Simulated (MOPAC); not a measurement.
# CH8FNSi2 (SMILES N[SiH2]C(F)[SiH3]) at PM6-DH2 (COSMO acetonitrile)

What is the energy difference between two shapes of CH8FNSi2 at PM6-DH2 (COSMO acetonitrile)? 

The calculation is run with MOPAC 23.2.5.

4 further runs of the same task are left out: 1 that didn't finish, 3 set aside as unsound or not needed.

## 1. The system as given

CH8FNSi2: 13 atoms, total charge 0, spin state singlet. As SMILES, `N[SiH2]C(F)[SiH3]`. The shape comes from a force field and isn't a relaxed structure. This is one conformer, not always the lowest.

Bond lengths: N1–Si2 1.640 Å, Si2–C3 1.817 Å, C3–F4 1.430 Å, C3–Si5 1.834 Å, N1–H6 1.027 Å, N1–H7 1.049 Å, Si2–H8 1.436 Å, Si2–H9 1.527 Å, C3–H10 1.141 Å, Si5–H11 1.472 Å, Si5–H12 1.479 Å, Si5–H13 1.491 Å. Some angles: N1–Si2–C3 115.2°, Si2–C3–F4 112.9°, Si2–C3–Si5 109.8°, F4–C3–Si5 110.3°, N1–Si2–H8 106.5°, N1–Si2–H9 105.1°, C3–Si2–H8 112.5°, C3–Si2–H9 111.4°, Si2–N1–H6 115.3°, Si2–N1–H7 110.7°.

## 2. The energy at PM6-DH2 (COSMO acetonitrile)

Contents of calc.mop:

```
EPS=35.7 1SCF PRECISE PM6-DH2 AUX(PRECISION=6) THREADS=1
CH8FNSi2 charge 0
N[SiH2]C(F)[SiH3]
N -1.112000 1 1.748500 1 0.027000 1
Si -0.379800 1 0.604200 1 0.946600 1
C 1.077200 1 -0.178000 1 0.194500 1
F 1.955800 1 0.763100 1 -0.428100 1
Si 0.544100 1 -1.447400 1 -1.017400 1
H -1.611700 1 1.395800 1 -0.798200 1
H -1.873800 1 2.226500 1 0.567700 1
H -1.395000 1 -0.348800 1 1.296400 1
H -0.021500 1 1.312600 1 2.251100 1
H 1.737000 1 -0.637700 1 1.003300 1
H -0.361900 1 -0.882900 1 -2.031200 1
H 1.713100 1 -2.083000 1 -1.662600 1
H -0.251000 1 -2.507700 1 -0.334300 1
```

Command:

```
$ mopac calc.mop
```

calc.out:

```text
MOPAC v23.2.5
PM6-DH2 CALCULATION RESULTS
[...]
           Empirical Formula: C H8 N Si2 F  =    13 atoms
      MOLECULAR POINT GROUP   :   C1
[...]
          *                 WARNING                   *
          *                                           *
[...]
     SCF FIELD WAS ACHIEVED
[...]
          FINAL HEAT OF FORMATION =        -56.75803 KCAL/MOL =    -237.47559 KJ/MOL
          VAN DER WAALS AREA      =        146.15 SQUARE ANGSTROMS
          DIELECTRIC ENERGY       =         -0.38085 EV
          COSMO AREA              =        146.15 SQUARE ANGSTROMS
          COSMO VOLUME            =        146.21 CUBIC ANGSTROMS
          IONIZATION POTENTIAL    =         10.086401 EV
          HOMO LUMO ENERGIES (EV) =        -10.086  0.190
          NO. OF FILLED LEVELS    =         16
          MOLECULAR WEIGHT        =        109.2503         POINT GROUP:  C1
[...]
                             CARTESIAN COORDINATES
   1    N       -1.112000000     1.748500000     0.027000000
   2   Si       -0.379800000     0.604200000     0.946600000
   3    C        1.077200000    -0.178000000     0.194500000
   4    F        1.955800000     0.763100000    -0.428100000
   5   Si        0.544100000    -1.447400000    -1.017400000
   6    H       -1.611700000     1.395800000    -0.798200000
   7    H       -1.873800000     2.226500000     0.567700000
   8    H       -1.395000000    -0.348800000     1.296400000
   9    H       -0.021500000     1.312600000     2.251100000
  10    H        1.737000000    -0.637700000     1.003300000
  11    H       -0.361900000    -0.882900000    -2.031200000
  12    H        1.713100000    -2.083000000    -1.662600000
  13    H       -0.251000000    -2.507700000    -0.334300000
[...]
              NET ATOMIC CHARGES AND DIPOLE CONTRIBUTIONS
  ATOM NO.   TYPE          CHARGE      No. of ELECS.   s-Pop       p-Pop       d-Pop
    1          N          -0.620201        5.6202     1.54524     4.07496
    2         Si           0.312329        3.6877     1.09893     1.57434     1.01440
    3          C          -0.562921        4.5629     1.14889     3.41403
    4          F          -0.164770        7.1648     1.97514     5.18963
    5         Si           0.266676        3.7333     1.19159     1.93876     0.60298
    6          H           0.268302        0.7317     0.73170
    7          H           0.288957        0.7110     0.71104
    8          H           0.011427        0.9886     0.98857
    9          H          -0.013240        1.0132     1.01324
   10          H           0.230338        0.7697     0.76966
   11          H          -0.012707        1.0127     1.01271
   12          H          -0.012188        1.0122     1.01219
[...]
 DIPOLE           X         Y         Z       TOTAL
 POINT-CHG.    -3.940    -2.119     0.855     4.554
 HYBRID         1.020     0.757    -0.456     1.349
 SUM           -2.920    -1.362     0.399     3.246
[...]
 * JOB ENDED NORMALLY *
[...]
```

It took 0.04 s on 1 thread of Arm Neoverse N1, shared host.

## 3. The distorted shape, same level

Contents of job.mop:

```
1SCF PRECISE EPS=35.7 PM6-DH2 AUX(PRECISION=6) THREADS=1


N     -1.075218 +1     1.716826 +1     0.048336 +1
Si    -0.441116 +1     0.681669 +1     1.071105 +1
C      1.219021 +1    -0.062733 +1     0.123787 +1
F      1.982773 +1     0.841850 +1    -0.361054 +1
Si     0.483859 +1    -1.416525 +1    -0.952130 +1
H     -1.579521 +1     1.548057 +1    -0.815020 +1
H     -1.860001 +1     2.135857 +1     0.648948 +1
H     -1.289513 +1    -0.236020 +1     1.458614 +1
H      0.087864 +1     1.200115 +1     2.057242 +1
H      1.716302 +1    -0.589790 +1     1.054836 +1
H     -0.477246 +1    -0.835446 +1    -1.915348 +1
H      1.666297 +1    -2.093094 +1    -1.602977 +1
H     -0.258692 +1    -2.444825 +1    -0.263127 +1
```

Command:

```
$ mopac job.mop
```

job.out, shortened:

```text
MOPAC v23.2.5
PM6-DH2 CALCULATION RESULTS
[...]
           Empirical Formula: C H8 N Si2 F  =    13 atoms
      MOLECULAR POINT GROUP   :   C1
[...]
          *                 WARNING                   *
          *                                           *
[...]
     SCF FIELD WAS ACHIEVED
[...]
          FINAL HEAT OF FORMATION =        -24.04187 KCAL/MOL =    -100.59117 KJ/MOL
          VAN DER WAALS AREA      =        147.27 SQUARE ANGSTROMS
          DIELECTRIC ENERGY       =         -0.48877 EV
          COSMO AREA              =        147.27 SQUARE ANGSTROMS
          COSMO VOLUME            =        147.70 CUBIC ANGSTROMS
          IONIZATION POTENTIAL    =          9.210259 EV
          HOMO LUMO ENERGIES (EV) =         -9.210  0.140
          NO. OF FILLED LEVELS    =         16
          MOLECULAR WEIGHT        =        109.2503         POINT GROUP:  C1
[...]
                             CARTESIAN COORDINATES
   1    N       -1.075218000     1.716826000     0.048336000
   2   Si       -0.441116000     0.681669000     1.071105000
   3    C        1.219021000    -0.062733000     0.123787000
   4    F        1.982773000     0.841850000    -0.361054000
[...]
              NET ATOMIC CHARGES AND DIPOLE CONTRIBUTIONS
  ATOM NO.   TYPE          CHARGE      No. of ELECS.   s-Pop       p-Pop       d-Pop
    1          N          -0.572717        5.5727     1.53035     4.04237
    2         Si           0.374853        3.6251     1.05779     1.48267     1.08468
    3          C          -0.561315        4.5613     1.13773     3.42359
    4          F          -0.152737        7.1527     1.95669     5.19605
    5         Si           0.213194        3.7868     1.20221     1.97053     0.61407
    6          H           0.281993        0.7180     0.71801
    7          H           0.287530        0.7125     0.71247
    8          H          -0.010154        1.0102     1.01015
    9          H          -0.026523        1.0265     1.02652
   10          H           0.189873        0.8101     0.81013
   11          H          -0.012409        1.0124     1.01241
   12          H          -0.019464        1.0195     1.01946
[...]
 DIPOLE           X         Y         Z       TOTAL
 POINT-CHG.    -5.311    -0.874     1.427     5.568
 HYBRID         0.455     0.748    -0.180     0.894
 SUM           -4.855    -0.126     1.247     5.014
[...]
 * JOB ENDED NORMALLY *
[...]
```

Run time: 0.04 s. Hardware: 1 thread of Arm Neoverse N1, shared host.

## 4. Results

At PM6-DH2 (COSMO acetonitrile):

| quantity | value |
| --- | --- |
| first shape: dipole moment | 3.25 D |
| first shape: HOMO energy | -10.09 eV |
| first shape: LUMO energy | 0.19 eV |
| first shape: HOMO–LUMO gap | 10.28 eV |
| first shape: heat of formation | -56.8 kcal/mol |
| distorted shape: dipole moment | 5.01 D |
| distorted shape: HOMO energy | -9.21 eV |
| distorted shape: LUMO energy | 0.14 eV |
| distorted shape: HOMO–LUMO gap | 9.35 eV |
| distorted shape: heat of formation | -24.0 kcal/mol |
| energy change with the atoms displaced | 1.419 eV |

What this shows: With the atoms displaced the energy rises by 1.42 eV (137 kJ/mol). The first shape isn't relaxed at this level, so the change isn't measured from a minimum.
